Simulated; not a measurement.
# BAs3: candidate structures, part 3 of 3

Which of 2 starting structures gives the lowest energy for BAs3? Each is relaxed alike.

DFT PBE, scalar-relativistic, plane waves, PAW.

## Step 8: A run with other settings

The input, input.yaml:

```yaml
crystal:
  lattice:
    - [4.5003877034, 0.0, 0.0]
    - [0.0, 4.5003877034, 0.0]
    - [0.0, 0.0, 3.2391005897]
  atoms:
    - { symbol: B, position: [0.0, 0.0, 0.0] }
    - { symbol: As, position: [0.0, 0.5, 0.5] }
    - { symbol: As, position: [0.5, 0.0, 0.5] }
    - { symbol: As, position: [0.5, 0.5, 0.0] }
basis:
  ecutwfc: 420
kpoints:
  mp_grid: { grid: [12, 12, 12] }
hamiltonian:
  xc: pbe
scf:
  occupations: { method: fixed }
  max_iter: 60
output:
  forces: true
  eigenvalues: true
  stress: true
```

Run with:

```sh
$ dft run input.yaml --threads 1 --pin off --max-ram 2560MiB --backend cpu --events-out ev --progress --plain --runs-dir out
```

The program printed, cut to the lines that bear on the results:

```text
Warning: RAYON_NUM_THREADS=1 ignored (pool sized by the plan → 1); use --threads N
[...]
Pseudopotentials: kind: paw
Pseudopotential: B, paw, valence charge 3, recommended cutoff 420 eV (normal), B.paw
Pseudopotential: As, paw, valence charge 15, recommended cutoff 420 eV (normal), As.paw
Functional definition: PBE
[...]
Crystal: 4 atoms, lattice volume = 65.603 Å³
Basis set: ecut = 420 eV, 1275 PW (Γ), exchange–correlation on 64×64×48 points (8 copies of the dense FFT grid, shifted against one another)
[...]
WARN: a fill by count may have filled part of one level: at k-index 5 the highest filled band, 10.309377 eV, and the lowest empty band, 10.309377 eV, stand 1.776e-15 eV apart, within the solve's uncertainty, 3.162e-4 eV. If they are one level, whatever splits it, however little, can move [...]
SCF converged after 7 iterations
Free energy (F): -14719.001518 eV
[...]
E sigma→0 (E₀):  -14719.001518 eV
Fermi energy:    14.733912 eV
[...]
--- Forces (eV/Å), atoms counted from 1 ---
  atom   1  B     -0.00000000     0.00000000     0.00000000
  atom   2  As     0.00000000     0.00000000     0.00000000
  atom   3  As     0.00000000    -0.00000000    -0.00000000
  atom   4  As    -0.00000000    -0.00000000    -0.00000000
[...]
--- Stress (GPa, compression-positive) ---
        1.231025      -0.000000      -0.000000
       -0.000000       1.231025      -0.000000
       -0.000000      -0.000000       8.357952
  P = ⅓ Tr σ = 3.6067 GPa (36.067 kbar)
--- Band table (eV; the first three rows and the last of 196) ---
[...]
```

Run time: 22 s. Hardware: 1 thread of Arm Neoverse V2, shared host; peak memory 0.5 GiB.

## Step 9: Checking the result

The run converged and reported no error, with warnings (band overlap at count, metallic iterate, unresolved pair at count). Its log warns: «a fill by count may have filled part of one level: at k-index 5 the highest filled band, 10.309377 eV, and the lowest empty band, 10.309377 eV, stand 1.776e-15 eV apart ...»

In the input, scf.occupations.method is fixed; scf.occupations.width is missing. What could go wrong: fixed occupations where they can't hold. The run converged, but that does not make its result sound.

To undo it: set scf.occupations.method to gaussian and scf.occupations.width to 0.1.

| run | ending | energy change | pressure (GPa) | gap (eV) | force (eV/Å) | cycles | time |
| --- | --- | --- | --- | --- | --- | --- | --- |
| step 7 | converged | 0 | 0.0 | 0.00 | 0.00 | - | 4.9 min |
| altered | converged | +217.7 meV/atom (σ→0) | 3.6 | 0.00 | 0.00 | 7 | 22 s |

Changing the smearing moves the energy by +217.7 meV/atom (σ→0 values), and the pressure goes from 0.0 to 3.6 GPa.

## Step 10: What came out

This closing draws on all 3 parts.

Formation energies count from the elements, computed with the same settings in runs not shown here.

```
candidate                                 start  space group at the end  atoms  volume (Å³/atom)  energy above the lowest (meV/atom)  gap on the mesh (eV)  formation energy (eV/atom)
        A  TiAl3 (D0_22) type (I4/mmm, No. 139)                  I4/mmm      4             17.17                                 0.0                  0.00                      +1.092
        B          Cu3Pd type (P4/mmm, No. 123)                  P4/mmm      4             16.40                                20.5                  0.00                      +1.112
```

In words: A (I4/mmm) is lowest, 21 meV/atom under B. The ranking holds among these candidates alone. The lowest formation energy here, +1.09 eV/atom, is positive, so the elements lie lower than the structures tried; another structure of the compound can lie lower.
